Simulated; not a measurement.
# A Se vacancy in zincblende BeSe, 63 atoms, charge 0, part 2 of 2

PAW. Earlier steps stand in the parts before.

### 5 HSE06 single point

File in.yaml:

```yaml
crystal:
  lattice:
    - [10.257643, 0.000000, 0.000000]
    - [0.000000, 10.257643, 0.000000]
    - [0.000000, 0.000000, 10.257643]
  atoms:
    - { symbol: Be, position: [0.998463, 0.000194, 0.000637] }
    - { symbol: Be, position: [0.991134, 0.999924, 0.499702] }
    - { symbol: Be, position: [0.991098, 0.499288, 0.000306] }
    - { symbol: Be, position: [0.011271, 0.498288, 0.498737] }
    - { symbol: Be, position: [0.498400, 0.008928, 0.009364] }
    - { symbol: Be, position: [0.503733, 0.002290, 0.498229] }
    - { symbol: Be, position: [0.503731, 0.497782, 0.002683] }
    - { symbol: Be, position: [0.477035, 0.436454, 0.436901] }
    - { symbol: Be, position: [0.249884, 0.250132, 0.001855] }
    - { symbol: Be, position: [0.245981, 0.241277, 0.499846] }
    - { symbol: Be, position: [0.250092, 0.749880, 0.997649] }
    - { symbol: Be, position: [0.249760, 0.746092, 0.497072] }
    - { symbol: Be, position: [0.745739, 0.251720, 0.003975] }
    - { symbol: Be, position: [0.746189, 0.277702, 0.507240] }
    - { symbol: Be, position: [0.748505, 0.747110, 0.004906] }
    - { symbol: Be, position: [0.760920, 0.738619, 0.485144] }
    - { symbol: Be, position: [0.249886, 0.001413, 0.250572] }
    - { symbol: Be, position: [0.250098, 0.997199, 0.750316] }
    - { symbol: Be, position: [0.245992, 0.499421, 0.241703] }
    - { symbol: Be, position: [0.249747, 0.496639, 0.746522] }
    - { symbol: Be, position: [0.745758, 0.003580, 0.252130] }
    - { symbol: Be, position: [0.748488, 0.004509, 0.747567] }
    - { symbol: Be, position: [0.746153, 0.506725, 0.278064] }
    - { symbol: Be, position: [0.760732, 0.484770, 0.738710] }
    - { symbol: Be, position: [0.995270, 0.249516, 0.249945] }
    - { symbol: Be, position: [0.010700, 0.241641, 0.758292] }
    - { symbol: Be, position: [0.010661, 0.757825, 0.242086] }
    - { symbol: Be, position: [0.997556, 0.748903, 0.749361] }
    - { symbol: Be, position: [0.496647, 0.275420, 0.275818] }
    - { symbol: Be, position: [0.494728, 0.249615, 0.746552] }
    - { symbol: Be, position: [0.494744, 0.746102, 0.250047] }
    - { symbol: Be, position: [0.474188, 0.779994, 0.780424] }
    - { symbol: Se, position: [0.122961, 0.125432, 0.125872] }
    - { symbol: Se, position: [0.123608, 0.116379, 0.626050] }
    - { symbol: Se, position: [0.123584, 0.625612, 0.116814] }
    - { symbol: Se, position: [0.127750, 0.626549, 0.626972] }
    - { symbol: Se, position: [0.618810, 0.136383, 0.136800] }
    - { symbol: Se, position: [0.625749, 0.132971, 0.621677] }
    - { symbol: Se, position: [0.625744, 0.621227, 0.133394] }
    - { symbol: Se, position: [0.375022, 0.374537, 0.123162] }
    - { symbol: Se, position: [0.369014, 0.369384, 0.619287] }
    - { symbol: Se, position: [0.373666, 0.875216, 0.125133] }
    - { symbol: Se, position: [0.378159, 0.873989, 0.621934] }
    - { symbol: Se, position: [0.865326, 0.378412, 0.134326] }
    - { symbol: Se, position: [0.899761, 0.366480, 0.631681] }
    - { symbol: Se, position: [0.873385, 0.877763, 0.126143] }
    - { symbol: Se, position: [0.867118, 0.868987, 0.624527] }
    - { symbol: Se, position: [0.375027, 0.122749, 0.374963] }
    - { symbol: Se, position: [0.373656, 0.124686, 0.875657] }
    - { symbol: Se, position: [0.369050, 0.618849, 0.369833] }
    - { symbol: Se, position: [0.378145, 0.621511, 0.874419] }
    - { symbol: Se, position: [0.865328, 0.133914, 0.378848] }
    - { symbol: Se, position: [0.873392, 0.125715, 0.878211] }
    - { symbol: Se, position: [0.899672, 0.631204, 0.366934] }
    - { symbol: Se, position: [0.867057, 0.624057, 0.869337] }
    - { symbol: Se, position: [0.127233, 0.371003, 0.371420] }
    - { symbol: Se, position: [0.125696, 0.375765, 0.879913] }
    - { symbol: Se, position: [0.125684, 0.879460, 0.376195] }
    - { symbol: Se, position: [0.123301, 0.874001, 0.874443] }
    - { symbol: Se, position: [0.664499, 0.501008, 0.501676] }
    - { symbol: Se, position: [0.624252, 0.376477, 0.868197] }
    - { symbol: Se, position: [0.624251, 0.867804, 0.376902] }
    - { symbol: Se, position: [0.626204, 0.881528, 0.881962] }
  symmetry: { detect: false }
kpoints:
  mp_grid: { grid: [1, 1, 1], shift: [0.25, 0.25, 0.25] }
hamiltonian:
  xc: hse06
scf:
  occupations: { method: fermi_dirac, width: 0.01 }
output:
  forces: true
  eigenvalues: true
  populations: true
  eigenstates: { kpoints: [[0.25, 0.25, 0.25]], e_range: [-6.0, 6.0], localisation: true }
```

Run with:

```bash
$ dft run in.yaml --threads 8 --pin off --max-ram 118750MiB --runs-dir r --events-out ev --progress --plain --backend cuda --devices 0, --max-vram 170GiB
```

The log of this run was not kept. Its report gave:

```
                   item            value
            plane waves            21079
               k points                1
                  bands              343
              electrons              560
         SCF iterations               20
   outer exchange loops                2
       free energy (eV)     -172608.6773
E at zero smearing (eV)     -172608.6773
      Fermi energy (eV)            8.746
   largest force (eV/Å)  0.153 on atom 8
```

It took 16 s on 1 × NVIDIA GB200 with 8 threads of Arm Neoverse-V2, shared host; peak host memory 3.6 GiB.

Spacing of the frontier levels at the single k point (¼, ¼, ¼): 1.92 eV (7.787 to 9.705 eV).

Frontier states and how far they spread:

```
level (eV)  spin  filling  atoms sharing it  main element  its share  largest atom
      0.00  both     2.00               6.7            Be       0.75   Be29 (0.29)
      1.92  both     0.00              12.9            Be       0.69   Be32 (0.24)
      2.42  both     0.00              35.0            Be       0.66             –
```

### 6 Summary of results

The summary covers parts 1 to 2.

```
                   level         time  top filled to lowest empty (eV)
      PBEsol, relaxation  3.4 s (GPU)                             2.48
                   HSE06   17 s (GPU)                             3.19
HSE06, at the band's top   16 s (GPU)                             1.92
```

```
                   quantity                             value
                 relaxation  5 recorded steps, 0.51 eV gained
              largest shift                     0.19 Å (Be32)
barrier forwards, backwards                     2.81, 2.81 eV
                       jump                      Se by 3.50 Å
            band iterations                                13
    top less start by HSE06                           3.09 eV
```

Relaxation gains 0.51 eV, with shifts up to 0.19 Å (Be32). The PBEsol barrier is 2.81 eV forwards and 2.81 eV back, about 109 times kT at 300 K. The cell's size and k points aren't converged for it. The top is a first-order saddle. On the same two geometries HSE06 gives 3.09 eV. At the same k points, PBEsol gives a spacing 0.72 eV smaller than the 3.19 eV of HSE06. In a defect cell this spacing can involve defect levels, so it need not be the gap. Spin–orbit coupling is left out, which matters for the band edges of the heavier elements here.
